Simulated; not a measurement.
**NbTl3Te6: what a guessed cell relaxes into**

The task: take a trial cell of NbTl3Te6 to zero force and stress.

Program: an electronic-structure code. Level of theory: DFT PBE, scalar-relativistic, plane waves, PAW. These are calculated values, not measurements.

## 1. The system as given

Symmetry: Fm-3m, No. 225, cubic system. Conventional cell: a = 11.630 Å, b = 11.630 Å, c = 11.630 Å, α = 90.00°, β = 90.00°, γ = 90.00°. Nb (site symmetry m-3m) has 6 Te at 2.72 Å as nearest neighbours. Tl (site symmetry -43m) is surrounded by 12 Te at 4.12 Å. Tl (site symmetry m-3m) has 6 Te at 3.09 Å as nearest neighbours. Around Te (site symmetry 4mm) lie 1 Nb at 2.72 Å and 1 Tl at 3.09 Å.

Structure file:

```
Nb Tl Te
1.0
     0.00000    5.81483    5.81483
     5.81483    0.00000    5.81483
     5.81483    5.81483    0.00000
Nb Tl Te
1 3 6
Direct
  0.00000 0.00000 0.00000
  0.75000 0.75000 0.75000
  0.25000 0.25000 0.25000
  0.50000 0.50000 0.50000
  0.76590 0.23410 0.23410
  0.23410 0.23410 0.76590
  0.23410 0.76590 0.76590
  0.23410 0.76590 0.23410
  0.76590 0.23410 0.76590
  0.76590 0.76590 0.23410
```

A structure generator made this guess: species swapped into a database cell of Rb3PrCl6 (Fm-3m, No. 225), with Tl on the Rb sites, Nb on the Pr sites and Te on the Cl sites. The dimensions are guesses.

## 2. The guess as it stands, on a coarse mesh

The input, input.yaml:

```yaml
crystal:
  lattice:
    - [0.0, 5.81482551, 5.81482551]
    - [5.81482551, 0.0, 5.81482551]
    - [5.81482551, 5.81482551, 0.0]
  atoms:
    - { symbol: Nb, position: [0.0, 0.0, 0.0] }
    - { symbol: Tl, position: [0.75, 0.75, 0.75] }
    - { symbol: Tl, position: [0.25, 0.25, 0.25] }
    - { symbol: Tl, position: [0.5, 0.5, 0.5] }
    - { symbol: Te, position: [0.76590151, 0.23409849, 0.23409849] }
    - { symbol: Te, position: [0.23409849, 0.23409849, 0.76590151] }
    - { symbol: Te, position: [0.23409849, 0.76590151, 0.76590151] }
    - { symbol: Te, position: [0.23409849, 0.76590151, 0.23409849] }
    - { symbol: Te, position: [0.76590151, 0.23409849, 0.76590151] }
    - { symbol: Te, position: [0.76590151, 0.76590151, 0.23409849] }
basis:
  ecutwfc: 420
kpoints:
  mp_grid: { grid: [4, 4, 4] }
hamiltonian:
  xc: pbe
scf:
  occupations: { method: gaussian, width: 0.1 }
  lower_state_search: "off"
output:
  forces: true
  stress: true
  eigenvalues: true
```

Started as:

```bash
$ dft run input.yaml --threads 1 --pin off --max-ram 2560MiB --backend cpu --events-out ev --progress --plain --runs-dir out
```

Log, cut to the lines that bear on the results:

```text
Warning: RAYON_NUM_THREADS=1 ignored (pool sized by the plan → 1); use --threads N
[...]
Pseudopotentials: kind: paw
Pseudopotential: Nb, paw, valence charge 13, recommended cutoff 420 eV (normal), Nb.paw
Pseudopotential: Tl, paw, valence charge 13, recommended cutoff 420 eV (normal), Tl.paw
Pseudopotential: Te, paw, valence charge 16, recommended cutoff 420 eV (normal), Te.paw
Functional definition: PBE
[...]
Crystal: 10 atoms, lattice volume = 393.224 Å³
Basis set: ecut = 420 eV, 7727 PW (Γ), exchange–correlation on 120×120×120 points (8 copies of the dense FFT grid, shifted against one another)
Bands: 89, of which v1, the nominal top of the filled ones, is band 74 counted from 1 (73 counted from 0)
Symmetry: 48 space group operations
Space group: Fm-3m (ITA 225), of the structure as read, at distance tolerance 7.3e-5 Å
k-points: 8 of 64
[...]
SCF iter   1: F=—  HF=-80763.521024 eV  |F-HF|=—  |Δ(HF+E_count)|=         —  Δρ=2.65e-3  dr2=1.01e-1  ethr=1.77e-3  ⟨swp⟩=6.9  Hψ=2661  notcnv=0  defer=4
[...]
SCF iter   7: F=-80763.522143 eV  HF=-80763.522143 eV  |F-HF|=8.05e-9  |Δ(HF+E_count)|=   8.27e-9  Δρ=3.13e-6  dr2=5.00e-8  ethr=6.76e-11  ⟨swp⟩=11.8  Hψ=3503  notcnv=0
[...]
SCF converged after 7 iterations
Free energy (F): -80763.522143 eV
[...]
E sigma→0 (E₀):  -80763.493943 eV
Entropy (-TS):   -0.056401 eV (-5.640 meV/atom)
Fermi energy:    6.226730 eV
[...]
--- Forces (eV/Å), atoms counted from 1 ---
  atom   1  Nb    -0.00000000     0.00000000     0.00000000
  atom   2  Tl     0.00000000     0.00000000    -0.00000000
  atom   3  Tl     0.00000000    -0.00000000    -0.00000000
  atom   4  Tl     0.00000000    -0.00000000     0.00000000
  atom   5  Te     0.21070118    -0.00000000     0.00000000
  atom   6  Te     0.00000000    -0.00000000     0.21070118
  atom   7  Te    -0.21070118    -0.00000000    -0.00000000
  atom   8  Te     0.00000000     0.21070118    -0.00000000
[...]
--- Stress (GPa, compression-positive) ---
        0.238598      -0.000000       0.000000
        0.000000       0.238598      -0.000000
        0.000000      -0.000000       0.238598
  P = ⅓ Tr σ = 0.2386 GPa (2.386 kbar)
--- Band table (eV; the first three rows and the last of 8) ---
[...]
```

Wall time 8.1 s (1 thread of INTEL XEON PLATINUM 8581C at 2.10GHz (Emerald Rapids), shared host); peak memory 0.79 GiB.

Read-out: pressure 0.2 GPa, largest force 0.21 eV/Å, gap on this mesh none (metal). The coarse relaxation is skipped.

## 3. Spin check on a coarse mesh

input.yaml: that of step 2 with these lines changed.

```diff
@@ -6,3 +6,3 @@
   atoms:
-    - { symbol: Nb, position: [0.0, 0.0, 0.0] }
+    - { symbol: Nb, position: [0.0, 0.0, 0.0], spin: 1.0 }
     - { symbol: Tl, position: [0.75, 0.75, 0.75] }
@@ -29 +29,4 @@
   eigenvalues: true
+  populations: true
+magnetization:
+  spin_polarized: true
```

Started as:

```bash
$ dft run input.yaml --threads 1 --pin off --max-ram 2560MiB --backend cpu --events-out ev --progress --plain --runs-dir out
```

Log, cut to the lines that bear on the results:

```text
[...]
SCF converged after 17 iterations
Magnetization: -0.0001 μB (73.9999 up, 74.0001 down)
Absolute magnetization: 0.0002 μB (∫|ρ↑−ρ↓|, with the PAW one-centre terms)
Spin contamination: 0.0000 ħ² per cell (⟨S²⟩ above its minimum at these occupations)
[...]
Free energy (F): -80763.522143 eV
[...]
E sigma→0 (E₀):  -80763.493942 eV
Entropy (-TS):   -0.056403 eV (-5.640 meV/atom)
Fermi energy:    6.226685 eV
[...]
--- Forces (eV/Å), atoms counted from 1 ---
  atom   1  Nb    -0.00000000     0.00000000    -0.00000000
  atom   2  Tl     0.00000000     0.00000000    -0.00000000
  atom   3  Tl    -0.00000000     0.00000000     0.00000000
  atom   4  Tl     0.00000000    -0.00000000     0.00000000
  atom   5  Te     0.21069699    -0.00000000    -0.00000000
  atom   6  Te    -0.00000000    -0.00000000     0.21069699
  atom   7  Te    -0.21069699     0.00000000    -0.00000000
  atom   8  Te     0.00000000     0.21069699    -0.00000000
[...]
--- Stress (GPa, compression-positive) ---
        0.238609      -0.000000      -0.000000
       -0.000000       0.238609       0.000000
       -0.000000      -0.000000       0.238609
  P = ⅓ Tr σ = 0.2386 GPa (2.386 kbar)
--- Band table (eV; the first three rows and the last of 16) ---
[...]
--- Löwdin populations: 10 sites ---
  site symbol       q [e]    m [muB]
     0     Nb     12.8707     0.0000
     1     Tl     12.8082     0.0000
     2     Tl     12.8082     0.0000
     3     Tl     13.1873    -0.0000
     4     Te     16.0048    -0.0000
     5     Te     16.0048    -0.0000
     6     Te     16.0048    -0.0000
     7     Te     16.0048    -0.0000
     8     Te     16.0048    -0.0000
     9     Te     16.0048    -0.0000
  spilling = 0.002006 (of n_electrons = 148.000000)
```

Wall time 34 s (1 thread of INTEL XEON PLATINUM 8581C at 2.10GHz (Emerald Rapids), shared host); peak memory 1.1 GiB.

Per atom:

| atom | Löwdin electrons |
| --- | --- |
| Nb1 | 12.87 |
| Tl2 | 12.81 |
| Tl3 | 12.81 |
| Tl4 | 13.19 |
| Te5 | 16.00 |
| Te6 | 16.00 |
| Te7 | 16.00 |
| Te8 | 16.00 |
| Te9 | 16.00 |
| Te10 | 16.00 |

The Löwdin counts miss 0.30 of the 148 electrons, which the atomic orbitals do not span, so they are no charges.

The same cell is solved with trial moments on Nb. The largest site moment that stays is 0.00 μB and the cell's total 0.00 μB. The workflow keeps spin only above 0.25 μB on a site, so the next run goes without spin.

[end of part 1 of 2]
